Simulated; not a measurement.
# HfGeMo: from a guess to a relaxed structure

Aim: relax a trial structure of HfGeMo and see where it ends.

Program: an electronic-structure code. Level of theory: DFT PBE, scalar-relativistic, plane waves, PAW. These are calculated values, not measurements.

## Step 1: The structure to begin with

The structure is tetragonal, space group P4/mmm (No. 123). Conventional cell: a = 3.660 Å, b = 3.660 Å, c = 4.464 Å, α = 90.00°, β = 90.00°, γ = 90.00°. Around Hf (site symmetry 4/mmm) lie 2 Mo at 2.23 Å. Ge (site symmetry 4/mmm) is surrounded by 4 Mo at 2.59 Å. Mo (site symmetry 4/mmm) has 2 Hf at 2.23 Å as nearest neighbours.

As a file:

```
Hf Ge Mo
1.0
     3.65983    0.00000    0.00000
     0.00000    3.65983    0.00000
     0.00000    0.00000    4.46373
Hf Ge Mo
1 1 1
Direct
  0.50000 0.50000 0.00000
  0.00000 0.00000 0.50000
  0.50000 0.50000 0.50000
```

The cell is invented: random cell by space group and Wyckoff sites (P4/mmm, No. 123). Lengths come from tabulated atomic sizes and are only a guess.

## Step 2: A first look at the guess

File input.yaml:

```yaml
crystal:
  lattice:
    - [3.65983454, 0.0, 0.0]
    - [0.0, 3.65983454, 0.0]
    - [0.0, 0.0, 4.46373444]
  atoms:
    - { symbol: Hf, position: [0.5, 0.5, 0.0] }
    - { symbol: Ge, position: [0.0, 0.0, 0.5] }
    - { symbol: Mo, position: [0.5, 0.5, 0.5] }
basis:
  ecutwfc: 420
kpoints:
  mp_grid: { grid: [6, 6, 4] }
hamiltonian:
  xc: pbe
scf:
  occupations: { method: gaussian, width: 0.1 }
  lower_state_search: "off"
output:
  forces: true
  stress: true
  eigenvalues: true
```

Run with:

```console
> dft run input.yaml --threads 1 --pin off --max-ram 2560MiB --backend cpu --events-out ev --progress --plain --runs-dir out
```

The program printed, cut to the lines that bear on the results:

```text
Warning: RAYON_NUM_THREADS=1 ignored (pool sized by the plan → 1); use --threads N
[...]
Pseudopotentials: kind: paw
Pseudopotential: Hf, paw, valence charge 26, recommended cutoff 420 eV (normal), Hf.paw
Pseudopotential: Ge, paw, valence charge 14, recommended cutoff 420 eV (normal), Ge.paw
Pseudopotential: Mo, paw, valence charge 14, recommended cutoff 420 eV (normal), Mo.paw
Functional definition: PBE
[...]
Crystal: 3 atoms, lattice volume = 59.789 Å³
Basis set: ecut = 420 eV, 1191 PW (Γ), exchange–correlation on 50×50×60 points (8 copies of the dense FFT grid, shifted against one another)
Bands: 33, of which v1, the nominal top of the filled ones, is band 27 counted from 1 (26 counted from 0)
Symmetry: 16 space group operations
Space group: P4/mmm (ITA 123), of the structure as read, at distance tolerance 3.9e-5 Å
k-points: 30 of 144
[...]
SCF iter   1: F=—  HF=-24969.141015 eV  |F-HF|=—  |Δ(HF+E_count)|=         —  Δρ=1.10e-2  dr2=1.27e-1  ethr=1.77e-3  ⟨swp⟩=5.6  Hψ=3529  notcnv=0
[...]
SCF iter   9: F=-24969.125926 eV  HF=-24969.125926 eV  |F-HF|=2.03e-8  |Δ(HF+E_count)|=   9.44e-8  Δρ=5.68e-6  dr2=3.98e-8  ethr=1.85e-10  ⟨swp⟩=7.3  Hψ=3822  notcnv=0
[...]
SCF converged after 9 iterations
Free energy (F): -24969.125926 eV
[...]
E sigma→0 (E₀):  -24969.121334 eV
Entropy (-TS):   -0.009183 eV (-3.061 meV/atom)
Fermi energy:    16.538268 eV
[...]
--- Forces (eV/Å), atoms counted from 1 ---
  atom   1  Hf     0.00000000    -0.00000000     0.00000000
  atom   2  Ge    -0.00000000    -0.00000000     0.00000000
  atom   3  Mo     0.00000000     0.00000000     0.00000000
[...]
--- Stress (GPa, compression-positive) ---
       -3.568482       0.000000       0.000000
        0.000000      -3.568482       0.000000
        0.000000       0.000000      56.170470
  P = ⅓ Tr σ = 16.3445 GPa (163.445 kbar)
--- Band table (eV; the first three rows and the last of 30) ---
[...]
```

Wall time 2.7 s (1 thread of Intel Xeon Platinum 8488C (Sapphire Rapids), shared host); peak memory 0.44 GiB.

Read-out: pressure 16.3 GPa, largest force 0.00 eV/Å, gap on this mesh none (metal). A guess like this is first relaxed loosely on the coarse mesh.

## Step 3: A loose first relaxation

Edit input.yaml of step 2 so:

```diff
@@ -22 +22,6 @@
   eigenvalues: true
+relax:
+  adjacent_minimum: "off"
+  f_tol: 0.04
+  max_steps: 70
+  cell: { stress_tol: 0.4 }
```

Run with:

```console
> dft run input.yaml --threads 1 --pin off --max-ram 2560MiB --backend cpu --events-out ev --progress --plain --runs-dir out
```

The program printed:

```text
Warning: RAYON_NUM_THREADS=1 ignored (pool sized by the plan → 1); use --threads N
Engine: dft, x86_64-unknown-linux-gnu
[... 5 set-up lines as earlier in the session ...]
  parameter kappa = 0.804
  parameter beta = 0.06672455060314922
  exchange = pbe_x(kappa = kappa, mu = beta*pi^2/3)
  correlation = pbe_c(beta = beta)
Crystal: 3 atoms, lattice volume = 59.789 Å³
Basis set: ecut = 420 eV, 1191 PW (Γ), exchange–correlation on 50×50×60 points (8 copies of the dense FFT grid, shifted against one another)
Bands: 33, of which v1, the nominal top of the filled ones, is band 27 counted from 1 (26 counted from 0)
[... 2 set-up lines as earlier in the session ...]
k-points: 30 of 144
Non-local potential: Hf, projectors of the file, l = 0: 3, l = 1: 2, l = 2: 2, l = 3: 3
Non-local potential: Ge, projectors of the file, l = 0: 2, l = 1: 2, l = 2: 3, l = 3: 1
Non-local potential: Mo, projectors of the file, l = 0: 3, l = 1: 2, l = 2: 2, l = 3: 1
PAW form: soft (Blöchl's): semilocal exchange-correlation on the pseudo side does not see the compensation charge
PAW one-centre angular grid: Hf, 590 points (default); XC on 64 Gauss nodes
PAW one-centre angular grid: Ge, 590 points (default); XC on 64 Gauss nodes
PAW one-centre angular grid: Mo, 590 points (default); XC on 64 Gauss nodes
Initial density: superposition of atomic densities (neutral atoms: chi_scale 0, normalization atom), corrected by the library's trained network
Initial wavefunctions: pseudopotential atomic-orbital guess
Functional: x = pbe(κ = 0.804, μ = 0.2195149727645171), c = pbe(β = 0.06672455060314922)
SCF iter   1: F=—  HF=-24969.141015 eV  |F-HF|=—  |Δ(HF+E_count)|=         —  Δρ=1.10e-2  dr2=1.27e-1  ethr=1.77e-3  ⟨swp⟩=5.6  Hψ=3529  notcnv=0
preconditioner: auto → Kerker (q_TF=auto, 2.682 Å⁻¹)  [metal: Δε(μ)=0.089 eV  Ē_g=17.185 eV  σ=0.100 eV  W_gap=0.46  n_scr=18 (ndim 8)  ℏωp=31.9 eV  f_vac=0.000  D(μ)=1.53/eV (n_scr^D=6)]
SCF iter   2: F=—  HF=-24969.130306 eV  |F-HF|=—  |Δ(HF+E_count)|=   1.07e-2  Δρ=6.31e-3  dr2=3.72e-2  ethr=2.36e-4  ⟨swp⟩=1.0  Hψ=1230  notcnv=0
SCF iter   3: F=—  HF=-24969.125728 eV  |F-HF|=—  |Δ(HF+E_count)|=   4.58e-3  Δρ=1.08e-3  dr2=6.03e-4  ethr=6.88e-5  ⟨swp⟩=2.0  Hψ=1078  notcnv=0
SCF iter   4: F=—  HF=-24969.125945 eV  |F-HF|=—  |Δ(HF+E_count)|=   2.17e-4  Δρ=5.12e-4  dr2=1.54e-4  ethr=1.12e-6  ⟨swp⟩=2.0  Hψ=1760  notcnv=0
SCF iter   5: F=—  HF=-24969.125929 eV  |F-HF|=—  |Δ(HF+E_count)|=   1.67e-5  Δρ=1.89e-4  dr2=2.86e-5  ethr=2.85e-7  ⟨swp⟩=2.1  Hψ=1775  notcnv=0
SCF iter   6: F=—  HF=-24969.125929 eV  |F-HF|=—  |Δ(HF+E_count)|=   3.54e-7  Δρ=9.53e-5  dr2=8.13e-6  ethr=5.31e-8  ⟨swp⟩=2.1  Hψ=1600  notcnv=0  defer=2
SCF iter   7: F=—  HF=-24969.125927 eV  |F-HF|=—  |Δ(HF+E_count)|=   2.19e-6  Δρ=4.71e-5  dr2=2.50e-6  ethr=1.51e-8  ⟨swp⟩=2.0  Hψ=1350  notcnv=0  defer=2
SCF iter   8: F=—  HF=-24969.125926 eV  |F-HF|=—  |Δ(HF+E_count)|=   5.22e-7  Δρ=1.62e-5  dr2=3.47e-7  ethr=4.64e-9  ⟨swp⟩=2.0  Hψ=1515  notcnv=0  defer=2
SCF iter   9: F=-24969.125926 eV  HF=-24969.125926 eV  |F-HF|=2.03e-8  |Δ(HF+E_count)|=   9.44e-8  Δρ=5.68e-6  dr2=3.98e-8  ethr=1.85e-10  ⟨swp⟩=7.3  Hψ=3818  notcnv=0
SCF 1 converged in 9 iterations: F = -24969.125926 eV  dr2 = 3.98e-8
relax step   1: F+E_penalty+E_count = -24969.12592607 eV  Δ(F+E_penalty+E_count) = +0.000e0 eV  max|allowed force component| = 6.626e-29 eV/Å  Δτ_max = 0.0000 Å  P = +16.345 GPa  Ω = 59.789 Å³  (9 SCF iters, dr2 threshold 1.00e-7 eV, accepted)
Crystal: 3 atoms, lattice volume = 62.183 Å³
Basis set: ecut = 420 eV, 1207 PW (Γ), exchange–correlation on 50×50×60 points (8 copies of the dense FFT grid, shifted against one another)
Initial density: handed on by an earlier stage of this run
Initial wavefunctions: those handed on with the density
iter 1 solved again at ethr=2.11e-4 eV; its pass at ethr=3.10e-3 eV (dr2=1.14e-1 eV) is discarded
SCF iter   1: F=—  HF=-24969.916047 eV  |F-HF|=—  |Δ(HF+E_count)|=         —  Δρ=9.98e-3  dr2=1.17e-1  ethr=2.11e-4  ⟨swp⟩=1.9  Hψ=4956  notcnv=0
preconditioner: auto → Kerker (q_TF=auto, 2.665 Å⁻¹)  [metal: Δε(μ)=0.068 eV  Ē_g=14.591 eV  σ=0.100 eV  W_gap=0.34  n_scr=18 (ndim 8)  ℏωp=29.0 eV  f_vac=0.000  D(μ)=2.23/eV (n_scr^D=18)]
SCF iter   2: F=—  HF=-24969.895362 eV  |F-HF|=—  |Δ(HF+E_count)|=   2.07e-2  Δρ=6.42e-3  dr2=5.04e-2  ethr=2.11e-4  ⟨swp⟩=1.1  Hψ=993  notcnv=0
SCF iter   3: F=—  HF=-24969.879175 eV  |F-HF|=—  |Δ(HF+E_count)|=   1.62e-2  Δρ=1.28e-3  dr2=1.11e-3  ethr=9.33e-5  ⟨swp⟩=2.0  Hψ=1465  notcnv=0
SCF iter   4: F=—  HF=-24969.879078 eV  |F-HF|=—  |Δ(HF+E_count)|=   9.70e-5  Δρ=5.75e-4  dr2=2.77e-4  ethr=2.06e-6  ⟨swp⟩=2.0  Hψ=1941  notcnv=0  defer=1
SCF iter   5: F=—  HF=-24969.878979 eV  |F-HF|=—  |Δ(HF+E_count)|=   9.90e-5  Δρ=2.47e-4  dr2=7.65e-5  ethr=5.14e-7  ⟨swp⟩=2.0  Hψ=1416  notcnv=0  defer=1
SCF iter   6: F=—  HF=-24969.878972 eV  |F-HF|=—  |Δ(HF+E_count)|=   7.10e-6  Δρ=1.60e-4  dr2=1.73e-5  ethr=1.42e-7  ⟨swp⟩=2.0  Hψ=1774  notcnv=0  defer=1
SCF iter   7: F=—  HF=-24969.878956 eV  |F-HF|=—  |Δ(HF+E_count)|=   1.61e-5  Δρ=7.37e-5  dr2=5.39e-6  ethr=3.21e-8  ⟨swp⟩=2.0  Hψ=1630  notcnv=0  defer=1
SCF iter   8: F=—  HF=-24969.878956 eV  |F-HF|=—  |Δ(HF+E_count)|=   5.06e-7  Δρ=2.60e-5  dr2=4.65e-7  ethr=9.99e-9  ⟨swp⟩=2.0  Hψ=1194  notcnv=0  defer=1
SCF iter   9: F=-24969.878956 eV  HF=-24969.878956 eV  |F-HF|=2.41e-8  |Δ(HF+E_count)|=   9.37e-8  Δρ=6.21e-6  dr2=2.88e-8  ethr=5.56e-10  ⟨swp⟩=7.3  Hψ=4366  notcnv=0
SCF 2 converged in 9 iterations: F = -24969.878956 eV  dr2 = 2.88e-8
relax step   2: F+E_penalty+E_count = -24969.87895558 eV  Δ(F+E_penalty+E_count) = -7.530e-1 eV  max|allowed force component| = 2.347e-29 eV/Å  Δτ_max = 0.0000 Å  P = +5.973 GPa  Ω = 62.183 Å³  energy of the carried Pulay correction = -1.679e-3 eV  (9 SCF iters, dr2 threshold 3.00e-7 eV, accepted)
Crystal: 3 atoms, lattice volume = 60.054 Å³
Basis set: ecut = 420 eV, 1181 PW (Γ), exchange–correlation on 50×50×60 points (8 copies of the dense FFT grid, shifted against one another)
iter 1 solved again at ethr=2.37e-4 eV; its pass at ethr=3.10e-3 eV (dr2=1.28e-1 eV) is discarded
SCF iter   1: F=—  HF=-24970.350956 eV  |F-HF|=—  |Δ(HF+E_count)|=         —  Δρ=1.09e-2  dr2=1.29e-1  ethr=2.37e-4  ⟨swp⟩=1.2  Hψ=5793  notcnv=0
preconditioner: auto → Kerker (q_TF=auto, 2.680 Å⁻¹)  [metal: Δε(μ)=0.042 eV  Ē_g=17.137 eV  σ=0.100 eV  W_gap=0.23  n_scr=20 (ndim 8)  ℏωp=31.8 eV  f_vac=0.000  D(μ)=3.47/eV (n_scr^D=36)]
SCF iter   2: F=—  HF=-24970.337568 eV  |F-HF|=—  |Δ(HF+E_count)|=   1.34e-2  Δρ=6.20e-3  dr2=3.97e-2  ethr=2.37e-4  ⟨swp⟩=1.3  Hψ=1003  notcnv=0
SCF iter   3: F=—  HF=-24970.331051 eV  |F-HF|=—  |Δ(HF+E_count)|=   6.52e-3  Δρ=1.15e-3  dr2=1.96e-3  ethr=7.35e-5  ⟨swp⟩=2.4  Hψ=1488  notcnv=0
SCF iter   4: F=—  HF=-24970.330677 eV  |F-HF|=—  |Δ(HF+E_count)|=   3.74e-4  Δρ=7.00e-4  dr2=3.94e-4  ethr=3.63e-6  ⟨swp⟩=2.0  Hψ=1798  notcnv=0
SCF iter   5: F=—  HF=-24970.330467 eV  |F-HF|=—  |Δ(HF+E_count)|=   2.10e-4  Δρ=3.38e-4  dr2=9.57e-5  ethr=7.30e-7  ⟨swp⟩=2.0  Hψ=1755  notcnv=0
SCF iter   6: F=—  HF=-24970.330539 eV  |F-HF|=—  |Δ(HF+E_count)|=   7.23e-5  Δρ=1.43e-4  dr2=1.77e-5  ethr=1.77e-7  ⟨swp⟩=2.0  Hψ=1405  notcnv=0
SCF iter   7: F=—  HF=-24970.330532 eV  |F-HF|=—  |Δ(HF+E_count)|=   6.75e-6  Δρ=6.62e-5  dr2=3.10e-6  ethr=3.27e-8  ⟨swp⟩=2.0  Hψ=1810  notcnv=0
SCF iter   8: F=-24970.330532 eV  HF=-24970.330532 eV  |F-HF|=9.81e-8  |Δ(HF+E_count)|=   2.43e-7  Δρ=1.70e-5  dr2=2.29e-7  ethr=5.56e-10  ⟨swp⟩=5.8  Hψ=5349  notcnv=0
SCF 3 converged in 8 iterations: F = -24970.330532 eV  dr2 = 2.29e-7
relax step   3: F+E_penalty+E_count = -24970.33053194 eV  Δ(F+E_penalty+E_count) = -4.516e-1 eV  max|allowed force component| = 2.745e-29 eV/Å  Δτ_max = 0.0000 Å  P = +8.273 GPa  Ω = 60.054 Å³  energy of the carried Pulay correction = -1.582e-3 eV  (8 SCF iters, dr2 threshold 3.00e-7 eV, accepted)
[... 12 lines left out ...]
relax step   4: F+E_penalty+E_count = -24970.53407701 eV  Δ(F+E_penalty+E_count) = -2.035e-1 eV  max|allowed force component| = 4.207e-29 eV/Å  Δτ_max = 0.0000 Å  P = +3.295 GPa  Ω = 62.359 Å³  energy of the carried Pulay correction = -3.267e-3 eV  (7 SCF iters, dr2 threshold 3.00e-7 eV, accepted)
[... 12 lines left out ...]
relax step   5: F+E_penalty+E_count = -24970.55631501 eV  Δ(F+E_penalty+E_count) = -2.224e-2 eV  max|allowed force component| = 2.735e-29 eV/Å  Δτ_max = 0.0000 Å  P = -0.387 GPa  Ω = 64.297 Å³  energy of the carried Pulay correction = -4.306e-3 eV  (7 SCF iters, dr2 threshold 3.00e-7 eV, accepted)
[... 11 lines left out ...]
relax step   6: F+E_penalty+E_count = -24970.55768050 eV  Δ(F+E_penalty+E_count) = -1.365e-3 eV  max|allowed force component| = 5.338e-29 eV/Å  Δτ_max = 0.0000 Å  P = -0.037 GPa  Ω = 64.108 Å³  energy of the carried Pulay correction = -4.278e-3 eV  (6 SCF iters, dr2 threshold 3.00e-7 eV, accepted)
[... 13 lines left out ...]
relax step   7: F+E_penalty+E_count = -24970.57371901 eV  Δ(F+E_penalty+E_count) = -1.604e-2 eV  max|allowed force component| = 3.524e-29 eV/Å  Δτ_max = 0.0000 Å  P = +0.330 GPa  Ω = 64.108 Å³  stress off target by 1.08e0 GPa  SCF on the basis re-selected at this cell (its energy is not comparable with the rows above)  (8 SCF iters)
[... 12 lines left out ...]
relax step   8: F+E_penalty+E_count = -24970.57464003 eV  Δ(F+E_penalty+E_count) = -9.210e-4 eV  max|allowed force component| = 1.683e-29 eV/Å  Δτ_max = 0.0000 Å  P = +0.007 GPa  Ω = 64.318 Å³  energy of the carried Pulay correction = -5.711e-5 eV  (6 SCF iters, dr2 threshold 3.00e-7 eV, accepted)
iter 1 solved again at ethr=4.95e-8 eV; its pass at ethr=3.10e-3 eV (dr2=2.68e-5 eV) is discarded
SCF iter   1: F=—  HF=-24970.574449 eV  |F-HF|=—  |Δ(HF+E_count)|=         —  Δρ=2.09e-4  dr2=6.27e-7  ethr=4.95e-8  ⟨swp⟩=3.1  Hψ=6112  notcnv=0
preconditioner: auto → Kerker (q_TF=auto, 2.650 Å⁻¹)  [metal: Δε(μ)=0.041 eV  Ē_g=14.412 eV  σ=0.100 eV  W_gap=0.22  n_scr=20 (ndim 8)  ℏωp=28.5 eV  f_vac=0.000  D(μ)=2.51/eV (n_scr^D=20)]
SCF iter   2: F=—  HF=-24970.574662 eV  |F-HF|=—  |Δ(HF+E_count)|=   2.13e-4  Δρ=1.06e-4  dr2=1.63e-7  ethr=1.16e-9  ⟨swp⟩=2.1  Hψ=1526  notcnv=0
SCF iter   3: F=—  HF=-24970.574697 eV  |F-HF|=—  |Δ(HF+E_count)|=   3.47e-5  Δρ=1.75e-5  dr2=1.34e-8  ethr=3.02e-10  ⟨swp⟩=2.0  Hψ=1200  notcnv=0
SCF iter   4: F=—  HF=-24970.574698 eV  |F-HF|=—  |Δ(HF+E_count)|=   9.21e-7  Δρ=1.61e-6  dr2=3.06e-9  ethr=2.49e-11  ⟨swp⟩=2.0  Hψ=1778  notcnv=0
iter 5 did not close the SCF: its close was put off for the readings that it lacked (scf_convergence_deferred on its scf_iter line)
SCF iter   5: F=-24970.574698 eV  HF=-24970.574698 eV  |F-HF|=2.91e-11  |Δ(HF+E_count)|=  5.09e-10  Δρ=9.64e-7  dr2=1.02e-9  ethr=5.68e-12  ⟨swp⟩=2.0  Hψ=1258  notcnv=0
SCF iter   6: F=-24970.574698 eV  HF=-24970.574698 eV  |F-HF|=5.46e-11  |Δ(HF+E_count)|=  2.29e-10  Δρ=2.07e-7  dr2=4.51e-11  ethr=1.89e-12  ⟨swp⟩=2.1  Hψ=3398  notcnv=0
SCF 9 converged in 6 iterations: F = -24970.574698 eV  dr2 = 4.51e-11
relax step   9: F+E_penalty+E_count = -24970.57469802 eV  Δ(F+E_penalty+E_count) = -5.799e-5 eV  max|allowed force component| = 1.630e-29 eV/Å  Δτ_max = 0.0000 Å  P = +0.005 GPa  Ω = 64.318 Å³  stress off target by 7.23e-2 GPa  SCF on the basis re-selected at this cell (its energy is not comparable with the rows above)  (6 SCF iters)
basis re-selected at this cell: Δ(F+E_penalty+E_count) = -5.799e-5 eV, ΔP = -0.002 GPa vs the last step (what re-selecting the basis moved, of the pressure what is left beyond the Pulay correction that the steps carried, after the strain that the cell walked since its last selection, with what the two solves' SCF thresholds leave and, on support functions, any second-order correction that the steps lacked; it is no measure of the basis error at this ecutwfc). This SCF's stress stands 7.23e-2 GPa from its target on what of the cell is left free (relax.cell.stress_tol is 4.00e-1 GPa) and its largest allowed force component is 1.63e-29 eV/Å (relax.f_tol is 4.00e-2 eV/Å): within both
SCF converged after 6 iterations
Free energy (F): -24970.574698 eV
Harris-Foulkes:  -24970.574698 eV  (|F-HF|=5.46e-11)
Internal energy: -24970.562162 eV  (E = F + TS)
E sigma→0 (E₀):  -24970.568430 eV
Entropy (-TS):   -0.012536 eV (-4.179 meV/atom)
Fermi energy:    15.074617 eV
--- Per-component energies (eV) ---
  E_band       = -302.374292
  E_kinetic    = 978.187762
  E_local      = -9151.169387  (includes V_loc(G=0)·N_el)
  E_nonlocal   = -680.538283
  E_hartree    = 4071.563389
  E_xc         = -558.245849
  E_vxc        = -558.610255  (∫ρ·V_xc dr)
  E_paw        = -12148.631659  (= ΣΔE_a)
  E_vpaw       = 966.628428  (= ΣTr[D̂ρ^β])
  E_aug_tail   = 0.000403  (compensation charges beyond the density's cutoff)
  E_ewald      = -7481.728538
  E_smearing   = -0.012536  (= −TS)
  E_closure    = 0.000000  (closes the sum)
  Σ components = -24970.574698   (vs F -24970.574698, Δ=0.00e0)
--- Forces (eV/Å), atoms counted from 1 ---
  atom   1  Hf     0.00000000     0.00000000     0.00000000
  atom   2  Ge    -0.00000000    -0.00000000     0.00000000
  atom   3  Mo    -0.00000000    -0.00000000     0.00000000
  max |Σ_I F_I| component: 2.68e-29 eV/Å
--- Stress (GPa, compression-positive) ---
       -0.028657       0.000000       0.000000
        0.000000      -0.028657       0.000000
        0.000000       0.000000       0.072309
  P = ⅓ Tr σ = 0.0050 GPa (0.050 kbar)
--- Band table (eV; the first three rows and the last of 30) ---
  k-point 0: bands = ["-47.5811", "-45.4634", "-19.7843", "-19.7843", "-19.5935", "-16.1701", "-16.1701", "-15.9409", "-9.7989", "-9.7719", "-9.7468", "-9.7468", "-9.7198", "2.4041", "2.4041", "2.4442", "2.4488", "2.4954", "2.4954", "2.5068", "4.3167", "10.9559", "12.1707", "12.6043", "13.0357", "13.8564", "13.8564", "14.6980", "14.9433", "16.5249", "16.5249", "18.5398", "19.5455"]
  k-point 1: bands = ["-47.5795", "-45.4658", "-19.7834", "-19.7834", "-19.5124", "-16.1721", "-16.1721", "-16.0611", "-9.7988", "-9.7719", "-9.7467", "-9.7467", "-9.7198", "2.4041", "2.4041", "2.4440", "2.4487", "2.4936", "2.4936", "2.4996", "4.4285", "10.1711", "12.2765", "13.0867", "14.2324", "14.2324", "14.4996", "14.7048", "14.7166", "16.2836", "16.2836", "18.4893", "19.0104"]
  k-point 2: bands = ["-47.5779", "-45.4683", "-19.7824", "-19.7824", "-19.4259", "-16.1865", "-16.1740", "-16.1740", "-9.7986", "-9.7719", "-9.7467", "-9.7467", "-9.7198", "2.4041", "2.4041", "2.4438", "2.4487", "2.4919", "2.4919", "2.4927", "4.5477", "9.6106", "12.4011", "14.3730", "14.4562", "14.7355", "14.9062", "14.9062", "15.2572", "15.7030", "15.7030", "18.4389", "18.5759"]
  k-point 29: bands = ["-47.5684", "-45.4569", "-19.8750", "-19.8750", "-19.4073", "-16.3048", "-16.3048", "-16.1573", "-9.7901", "-9.7620", "-9.7541", "-9.7541", "-9.6736", "2.4021", "2.4021", "2.4398", "2.4584", "2.4838", "2.4838", "2.5019", "6.0575", "12.0421", "12.0421", "12.6866", "13.1888", "13.1888", "15.1914", "16.2278", "16.3126", "17.1611", "17.1611", "18.3519", "18.5054"]
--- Relaxed structure (7 steps of the walk, 7 accepted, 2 SCFs on fresh bases) ---
  F+E_penalty+E_count = -24970.57469802 eV   max|allowed force component| = 1.630e-29 eV/Å   (the final SCF, on the basis selected at the relaxed cell)
  cell:  # Å, volume = 64.3177 Å³
    - [3.5031513147977127, 3.7966867902083515e-33, 0.0]
    - [-5.2950824670561585e-34, 3.503151314797713, 0.0]
    - [0.0, 0.0, 5.240986457002533]
  atoms:
    - { symbol: Hf, position: [0.5, 0.5000000000000001, 0.0] }
    - { symbol: Ge, position: [3.7574694780654396e-34, -8.05110852377824e-37, 0.5] }
    - { symbol: Mo, position: [0.5, 0.5000000000000001, 0.5] }
```

Wall time 31 s (1 thread of Intel Xeon Platinum 8488C (Sapphire Rapids), shared host); peak memory 0.46 GiB.

Step by step:

| step | energy from step 1 (eV/cell) | largest force component (eV/Å) | pressure (GPa) | volume (Å³) |
| --- | --- | --- | --- | --- |
| 1 | 0.0000 | 0.0000 | 16.34 | 59.79 |
| 2 | -0.7530 | 0.0000 | 5.97 | 62.18 |
| 3 | -1.2046 | 0.0000 | 8.27 | 60.05 |
| 4 | -1.4082 | 0.0000 | 3.30 | 62.36 |
| 5 | -1.4304 | 0.0000 | -0.39 | 64.30 |
| 6 | -1.4318 | 0.0000 | -0.04 | 64.11 |
| 7 | -1.4478 | 0.0000 | 0.33 | 64.11 |
| 8 | -1.4487 | 0.0000 | 0.01 | 64.32 |
| 9 | -1.4488 | 0.0000 | 0.00 | 64.32 |

Step 1 is the start. Steps 7, 9 each repeat the geometry before them on a plane-wave basis chosen anew, so the energy can jump there without any move.

|  | before | after | change |
| --- | --- | --- | --- |
| a (Å) | 3.660 | 3.503 | -4.3 % |
| b (Å) | 3.660 | 3.503 | -4.3 % |
| c (Å) | 4.464 | 5.241 | +17.4 % |
| volume (Å³/atom) | 19.93 | 21.44 | +7.6 % |
| shortest distance (Å) | 2.232 | 2.477 | +11.0 % |
| space group (0.01 Å) | P4/mmm | P4/mmm | same |

The run keeps the 16 symmetry operations of the start, so it could not have lowered the symmetry.

[end of part 1 of 2]
